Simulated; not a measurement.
# H₇NOSn (built from SMILES N.[OH][SnH3]): search for a transition state

Aim: find the saddle point of a four-centre ligand exchange that is to form Sn1–N7, O2–H6 and break Sn1–O2, H6–N7, prove it by its vibrations, and relax downhill on both sides to see what it joins.

Method: PBE0-D4, def2-SVP first, then def2-TZVP; program: unnamed code, Gaussian basis.

143 further runs of the same task are left out: 143 set aside as unsound or not needed.

**1. Starting geometry**

The guess: 10 atoms, charge 0, spin multiplicity 1.

Atoms are counted from 1 here; the program's logs count them from 0.

Bond lengths: Sn1–O2 2.406 Å, Sn1–H3 1.723 Å, Sn1–H4 1.665 Å, Sn1–H5 1.682 Å, Sn1–N7 2.244 Å, O2–H8 0.953 Å, H6–N7 1.195 Å, N7–H9 1.010 Å, N7–H10 1.010 Å. Angles: O2–Sn1–H3 154.4°, O2–Sn1–H4 81.5°, O2–Sn1–H5 89.6°, O2–Sn1–N7 62.1°, H3–Sn1–H4 106.5°, H3–Sn1–H5 104.8°, H3–Sn1–N7 92.7°, H4–Sn1–H5 123.3°, H4–Sn1–N7 112.1°, H5–Sn1–N7 112.2°, Sn1–O2–H8 124.9°, Sn1–N7–H6 81.6°, Sn1–N7–H9 120.1°, Sn1–N7–H10 118.2°, H6–N7–H9 113.6°, H6–N7–H10 112.5°, H9–N7–H10 108.4°.

Geometry (Å):

| atom | x (Å) | y (Å) | z (Å) |
| --- | --- | --- | --- |
| Sn1 | 1.06470 | 0.46960 | -0.14720 |
| O2 | -0.02490 | -1.39530 | 0.91230 |
| H3 | 1.16090 | 1.79730 | -1.24160 |
| H4 | 1.97860 | -0.75590 | -0.80780 |
| H5 | 1.36910 | 1.13600 | 1.36650 |
| H6 | -0.95350 | -0.74510 | 0.21130 |
| N7 | -1.12940 | 0.18300 | -0.52040 |
| H8 | -0.24720 | -1.44290 | 1.83780 |
| H9 | -1.79510 | 0.85620 | -0.16740 |
| H10 | -1.42320 | -0.10280 | -1.44360 |

Distances that are to change: Sn1–N7 2.24 Å, O2–H6 1.33 Å, Sn1–O2 2.41 Å, H6–N7 1.19 Å.

**2. Constrained relaxation of the guess**

The input, hold/in.yaml:

```yaml
crystal:
  periodic: [false, false, false]
  atoms:
    - {symbol: Sn, position_ang: [1.064700, 0.469600, -0.147200]}
    - {symbol: O, position_ang: [-0.024900, -1.395300, 0.912300]}
    - {symbol: H, position_ang: [1.160900, 1.797300, -1.241600]}
    - {symbol: H, position_ang: [1.978600, -0.755900, -0.807800]}
    - {symbol: H, position_ang: [1.369100, 1.136000, 1.366500]}
    - {symbol: H, position_ang: [-0.953500, -0.745100, 0.211300]}
    - {symbol: N, position_ang: [-1.129400, 0.183000, -0.520400]}
    - {symbol: H, position_ang: [-0.247200, -1.442900, 1.837800]}
    - {symbol: H, position_ang: [-1.795100, 0.856200, -0.167400]}
    - {symbol: H, position_ang: [-1.423200, -0.102800, -1.443600]}
basis:
  gaussian: {orbitals: def2-SVP}
hamiltonian: {xc: pbe0, dispersion: d4}
relax: {f_tol: 0.04, max_steps: 150, escape_saddle: false, constraints: [{distance: [0, 6]}, {distance: [1, 5]}, {distance: [0, 1]}, {distance: [5, 6]}]}
```

Run with:

```
dft run in.yaml --threads 4 --pin off --events-out ev --progress --plain --max-ram 9574MiB
```

After this run come: Force constants to start from; Saddle search in the small basis; Saddle search in triple zeta; Checking the order of the point; Relaxing after a step of 0.30 Å one way along the mode; Relaxing after a step of 0.30 Å the other way along the mode.

Q: Predict the outcome of this session. Wanted: imaginary mode; barrier from the start side; barrier from the end side; energy of the step; pairs that change; zero-point energy at the saddle.

**Answer**, as computed:

```
                       quantity                                                     value
                 imaginary mode                                                 913i cm⁻¹
    barrier from the start side                                             20.0 kcal/mol
      barrier from the end side                                             14.2 kcal/mol
             energy of the step                                             +5.8 kcal/mol
              pairs that change  Sn1–N7 formed, O2–H6 formed, Sn1–O2 broken, H6–N7 broken
zero-point energy at the saddle                                                  1.838 eV
```

**Reading.** The point has a single imaginary mode (913i cm⁻¹), as a transition state must. It joins the planned start and end. At PBE0-D4/def2-TZVP the electronic barrier is 20.0 kcal/mol, about 34 kT at 298 K, and the step runs 5.8 kcal/mol uphill. A step off the saddle overshot and began above it in energy, so the link to its end is likely but not proven. Lower complexes than these ends may exist.

Time and hardware: 151 of the runs behind this (inputs of 3 to 10 atoms) needed 0.1 to 70 s of wall time each (median 1.4 s), on 4 threads of Arm Neoverse V2. Among them: PBE0-D4/def2-SVP (5 runs, 10 atoms), 0.55 to 41 s each; PBE0-D4/def2-TZVPP (7 runs, 3 to 10 atoms), 0.15 to 1.6 s each; PBE0-D4/def2-TZVP relaxation (4 runs, 3 to 7 atoms), 0.55 to 18 s each; PBE0-D4/def2-TZVP vibrational analysis (7 runs, 3 to 10 atoms), 0.85 to 65 s each; PBE0-D4/def2-TZVP (2 runs, 10 atoms), 23 to 30 s each. Each time covers all that its run computed. The hosts were shared, so the times are rough. The program was a development build.
